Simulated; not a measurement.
**CH3AlFI (SMILES [CH3][Al]([F])[I]): a chain of runs**

We compute a single-point energy (singlet CH3AlFI, B2GP-PLYP/def2-SV(P)), then a single-point energy (doublet H, UB2GP-PLYP/def2-SV(P)), then a single-point energy (doublet H, UB2GP-PLYP/def2-SV(P)), then the energy (doublet CH2AlFI, UB2GP-PLYP/def2-SV(P)), then the energy (doublet CH2AlFI, UB2GP-PLYP/def2-SV(P)) of CH3AlFI and its partners. 

The results are computed with an electronic-structure code.

2 further runs of the same task are left out: 2 for a known fault of the program.

## Step 1: The molecule

CH3AlFI has 7 atoms, charge 0, and is taken as a singlet. As SMILES, `[CH3][Al]([F])[I]`. Geometry: relaxed at PBE0-D4/def2-TZVP.

Bond lengths: C1–Al2 1.930 Å, Al2–F3 1.646 Å, Al2–I4 2.463 Å, C1–H5 1.091 Å, C1–H6 1.094 Å, C1–H7 1.094 Å. Angles: C1–Al2–F3 120.2°, C1–Al2–I4 124.1°, F3–Al2–I4 115.8°, Al2–C1–H5 111.9°, Al2–C1–H6 110.3°, Al2–C1–H7 110.3°, H5–C1–H6 108.5°, H5–C1–H7 108.6°, H6–C1–H7 107.1°.

## Step 2: The energy at B2GP-PLYP/def2-SV(P) (core potential) (run 1)

Input file job.yaml:

```yaml
crystal:
  periodic: [false, false, false]
  atoms:
    - {symbol: C, position_ang: [0.061300, 0.967900, -0.030400]}
    - {symbol: Al, position_ang: [0.088900, -0.956600, 0.111700]}
    - {symbol: F, position_ang: [1.250900, -1.703100, 1.007900]}
    - {symbol: I, position_ang: [-1.540900, -2.444500, -0.982900]}
    - {symbol: H, position_ang: [-0.759500, 1.317400, -0.658500]}
    - {symbol: H, position_ang: [-0.041800, 1.420200, 0.960100]}
    - {symbol: H, position_ang: [1.002400, 1.330900, -0.453600]}
basis:
  gaussian:
    orbitals: def2-SV_P_.json
hamiltonian:
  xc: {name: B2GP-PLYP}
```

The basis set def2-SV(P) is read from a file made from the Basis Set Exchange's data (not shown).

Command:

```
$ dft run job.yaml --threads 1 --pin off --max-ram 2610MiB --events-out events.jsonl --progress --plain --runs-dir runs
```

The log of the run:

```text
Warning: RAYON_NUM_THREADS=1 ignored (pool sized by the plan → 1); use --threads N
Functional definition: B2GP-PLYP
  name "B2GP-PLYP"
  parameter a = 0.65
  parameter c = 0.36
  exchange = (1 - a)*b88_x + a*exact_x
  correlation = (1 - c)*lyp_c + c*(mp2_os + mp2_ss)
859 factors; integrals over basis functions are off by at most 7.1e-4 eV
mean field evaluation 1: about -18471.3755 eV, gradient 4.2e1 eV
mean field evaluation 2: about -18471.6125 eV, gradient 4.2e1 eV
mean field evaluation 4: about -18475.2275 eV, gradient 3.3e0 eV
mean field evaluation 8: about -18475.2686 eV, gradient 1.2e-1 eV
mean field evaluation 16: about -18475.2686 eV, gradient 1.0e-4 eV
mean field -18475.26862136 eV, -678.9535988481 hartree, gradient 4.5e-6 eV, S^2 0.000000; 0 other end points of the search recorded, 0 dependent functions left out
11 core orbitals not correlated: weight in the atoms' cores, before any rotation towards them, 1.000 or more for the frozen orbitals, at most 0.000 for the correlated occupied ones
reference -18475.26873659 eV, -678.9536030827 hartree; 17, 17 occupied and 50, 50 virtual orbitals, 859 factors
second order -15.23636780 eV of doubles, -0.00000000 eV of singles
Total energy: -18480.75382900 eV, -679.1551765108 hartree
```

Wall time 4.5 s (1 thread of Arm Neoverse V1, shared host); peak memory 0.15 GiB.

## Step 3: The H atom: a single-point energy at UB2GP-PLYP/def2-SV(P) (run 2)

Input file job.yaml:

```yaml
crystal:
  periodic: [false, false, false]
  atoms:
    - {symbol: H, position_ang: [-0.041800, 1.420200, 0.960100]}
basis:
  gaussian: {orbitals: def2-SV_P_.json}
magnetization: {spin_polarized: true, initial_magnetization: 1}
hamiltonian: {xc: {name: B2GP-PLYP}}
```

The basis set def2-SV(P) is read from a file made from the Basis Set Exchange's data (not shown).

Command:

```
$ dft run job.yaml --threads 1 --pin off --max-ram 2610MiB --events-out events.jsonl --progress --plain --runs-dir runs
```

The log of the run:

```text
Warning: RAYON_NUM_THREADS=1 ignored (pool sized by the plan → 1); use --threads N
Functional definition: B2GP-PLYP
  name "B2GP-PLYP"
  parameter a = 0.65
  parameter c = 0.36
  exchange = (1 - a)*b88_x + a*exact_x
  correlation = (1 - c)*lyp_c + c*(mp2_os + mp2_ss)
3 factors; integrals over basis functions are off by at most 5.0e-7 eV
mean field evaluation 1: about -13.5430 eV, gradient 1.1e0 eV
mean field evaluation 2: about -13.5428 eV, gradient 1.1e0 eV
mean field evaluation 4: about -13.5586 eV, gradient 1.1e-5 eV
mean field evaluation 8: about -13.5586 eV, gradient 7.1e-6 eV
mean field -13.55857885 eV, -0.4982685822 hartree, gradient 7.1e-6 eV, S^2 0.750000; 0 other end points of the search recorded, 0 dependent functions left out
reference -13.55864580 eV, -0.4982710428 hartree; 1, 0 occupied and 1, 2 virtual orbitals, 3 factors
second order 0.00000000 eV of doubles, -0.00000000 eV of singles
Total energy: -13.55864580 eV, -0.4982710428 hartree
```

Wall time 0.08 s (1 thread of Arm Neoverse V1, shared host).

## Step 4: H among ghost functions: a single-point energy at UB2GP-PLYP/def2-SV(P) (with ghost functions) (run 3)

Input file molecule.yaml:

```yaml
crystal:
  periodic: [false, false, false]
  atoms:
    - {symbol: H, position_ang: [-0.041800, 1.420200, 0.960100]}
basis:
  gaussian:
    orbitals: def2-SV_P_.json
    ghost_atoms: [{symbol: C, position_ang: [0.061300, 0.967900, -0.030400]}, {symbol: Al, position_ang: [0.088900, -0.956600, 0.111700]}, {symbol: F, position_ang: [1.250900, -1.703100, 1.007900]}, {symbol: I, position_ang: [-1.540900, -2.444500, -0.982900]}, {symbol: H, position_ang: [-0.759500, 1.317400, -0.658500]}, {symbol: H, position_ang: [1.002400, 1.330900, -0.453600]}]
magnetization:
  spin_polarized: true
  initial_magnetization: 1
hamiltonian:
  xc: {name: B2GP-PLYP}
```

The basis set def2-SV(P) is read from a file made from the Basis Set Exchange's data (not shown).

Run the same way, it converges to -0.49837 Eh (log not shown).

## Step 5: CH2AlFI: a single-point energy at UB2GP-PLYP/def2-SV(P) (core potential) (run 4)

Input file run.yaml:

```yaml
crystal:
  periodic: [false, false, false]
  atoms:
    - symbol: C
      position_ang: [0.061300, 0.967900, -0.030400]
    - symbol: Al
      position_ang: [0.088900, -0.956600, 0.111700]
    - symbol: F
      position_ang: [1.250900, -1.703100, 1.007900]
    - symbol: I
      position_ang: [-1.540900, -2.444500, -0.982900]
    - symbol: H
      position_ang: [-0.759500, 1.317400, -0.658500]
    - symbol: H
      position_ang: [1.002400, 1.330900, -0.453600]
basis:
  gaussian: {orbitals: def2-SV_P_.json}
magnetization: {spin_polarized: true, initial_magnetization: 1}
hamiltonian: {xc: {name: B2GP-PLYP}}
```

The basis set def2-SV(P) is read from a file made from the Basis Set Exchange's data (not shown).

Command:

```
$ dft run run.yaml --threads 1 --pin off --max-ram 2610MiB --events-out events.jsonl --progress --plain --runs-dir runs
```

The log of the run:

```text
Warning: RAYON_NUM_THREADS=1 ignored (pool sized by the plan → 1); use --threads N
Functional definition: B2GP-PLYP
  name "B2GP-PLYP"
  parameter a = 0.65
  parameter c = 0.36
  exchange = (1 - a)*b88_x + a*exact_x
  correlation = (1 - c)*lyp_c + c*(mp2_os + mp2_ss)
827 factors; integrals over basis functions are off by at most 8.1e-4 eV
mean field evaluation 1: about -18454.0260 eV, gradient 2.7e1 eV
mean field evaluation 2: about -18454.0549 eV, gradient 2.7e1 eV
mean field evaluation 4: about -18457.2577 eV, gradient 2.3e0 eV
mean field evaluation 8: about -18457.3158 eV, gradient 1.4e-1 eV
mean field evaluation 16: about -18457.3165 eV, gradient 1.5e-3 eV
mean field -18457.31652873 eV, -678.2938716124 hartree, gradient 1.6e-6 eV, S^2 0.755836; 0 other end points of the search recorded, 0 dependent functions left out
11 core orbitals not correlated: weight in the atoms' cores, before any rotation towards them, 1.000 or more for the frozen orbitals, at most 0.000 for the correlated occupied ones
reference -18457.31664073 eV, -678.2938757284 hartree; 17, 16 occupied and 48, 49 virtual orbitals, 827 factors
second order -14.36986266 eV of doubles, -0.00000000 eV of singles
Total energy: -18462.48979129 eV, -678.4839855048 hartree
```

Wall time 6.3 s (1 thread of Arm Neoverse V1, shared host); peak memory 0.2 GiB.

## Step 6: CH2AlFI among ghost functions: a single-point energy at UB2GP-PLYP/def2-SV(P) (core potential, with ghost functions) (run 5)

Input file job.yaml:

```yaml
crystal:
  periodic: [false, false, false]
  atoms:
    - {symbol: C, position_ang: [0.061300, 0.967900, -0.030400]}
    - {symbol: Al, position_ang: [0.088900, -0.956600, 0.111700]}
    - {symbol: F, position_ang: [1.250900, -1.703100, 1.007900]}
    - {symbol: I, position_ang: [-1.540900, -2.444500, -0.982900]}
    - {symbol: H, position_ang: [-0.759500, 1.317400, -0.658500]}
    - {symbol: H, position_ang: [1.002400, 1.330900, -0.453600]}
basis:
  gaussian:
    orbitals: def2-SV_P_.json
    ghost_atoms: [{symbol: H, position_ang: [-0.041800, 1.420200, 0.960100]}]
hamiltonian:
  xc: {name: B2GP-PLYP}
magnetization:
  spin_polarized: true
  initial_magnetization: 1
```

The basis set def2-SV(P) is read from a file made from the Basis Set Exchange's data (not shown).

Command:

```
$ dft run job.yaml --threads 1 --pin off --max-ram 2610MiB --events-out events.jsonl --progress --plain --runs-dir runs
```

The log of the run:

```text
Warning: RAYON_NUM_THREADS=1 ignored (pool sized by the plan → 1); use --threads N
Functional definition: B2GP-PLYP
  name "B2GP-PLYP"
  parameter a = 0.65
  parameter c = 0.36
  exchange = (1 - a)*b88_x + a*exact_x
  correlation = (1 - c)*lyp_c + c*(mp2_os + mp2_ss)
859 factors; integrals over basis functions are off by at most 7.1e-4 eV
mean field evaluation 1: about -18454.0302 eV, gradient 2.7e1 eV
mean field evaluation 2: about -18454.0568 eV, gradient 2.7e1 eV
mean field evaluation 4: about -18457.2689 eV, gradient 2.3e0 eV
mean field evaluation 8: about -18457.3280 eV, gradient 1.4e-1 eV
mean field evaluation 16: about -18457.3288 eV, gradient 1.5e-3 eV
mean field -18457.32875754 eV, -678.2943210127 hartree, gradient 1.7e-6 eV, S^2 0.756079; 0 other end points of the search recorded, 0 dependent functions left out
11 core orbitals not correlated: weight in the atoms' cores, before any rotation towards them, 1.000 or more for the frozen orbitals, at most 0.000 for the correlated occupied ones
reference -18457.32887025 eV, -678.2943251549 hartree; 17, 16 occupied and 50, 51 virtual orbitals, 859 factors
second order -14.40888689 eV of doubles, -0.00000000 eV of singles
Total energy: -18462.51606953 eV, -678.4849512124 hartree
```

Run time: 6.9 s. Hardware: 1 thread of Arm Neoverse V1, shared host; peak memory 0.21 GiB.

## Step 7: Summary of results

| quantity | value |
| --- | --- |
| run 1, B2GP-PLYP/def2-SV(P): total energy | -679.15518 Eh |
| H atom: total energy | -0.49827 Eh |
| H atom: ⟨S²⟩ | 0.750 |
| H among ghost functions: total energy | -0.49837 Eh |
| H among ghost functions: ⟨S²⟩ | 0.750 |
| CH2AlFI: total energy | -678.48399 Eh |
| CH2AlFI: ⟨S²⟩ | 0.756 |
| CH2AlFI among ghost functions: total energy | -678.48495 Eh |
| CH2AlFI among ghost functions: ⟨S²⟩ | 0.756 |
| interaction energy of the rigid parts H and CH2AlFI (parts in their own basis; closest atoms 1.09 Å apart) | -4.705 eV |
| interaction energy of the rigid parts H and CH2AlFI (parts in the whole basis, counterpoise; closest atoms 1.09 Å apart) | -4.676 eV |

In words: The interaction energy of the rigid parts H and CH2AlFI (parts in their own basis; closest atoms 1.09 Å apart) is −4.71 eV (−109 kcal/mol): the parts attract. Without counterpoise this holds the superposition error of the basis. The interaction energy of the rigid parts H and CH2AlFI (parts in the whole basis, counterpoise; closest atoms 1.09 Å apart) is −4.68 eV (−451 kJ/mol): the parts attract. The basis-set superposition error is 2.8 kJ/mol.
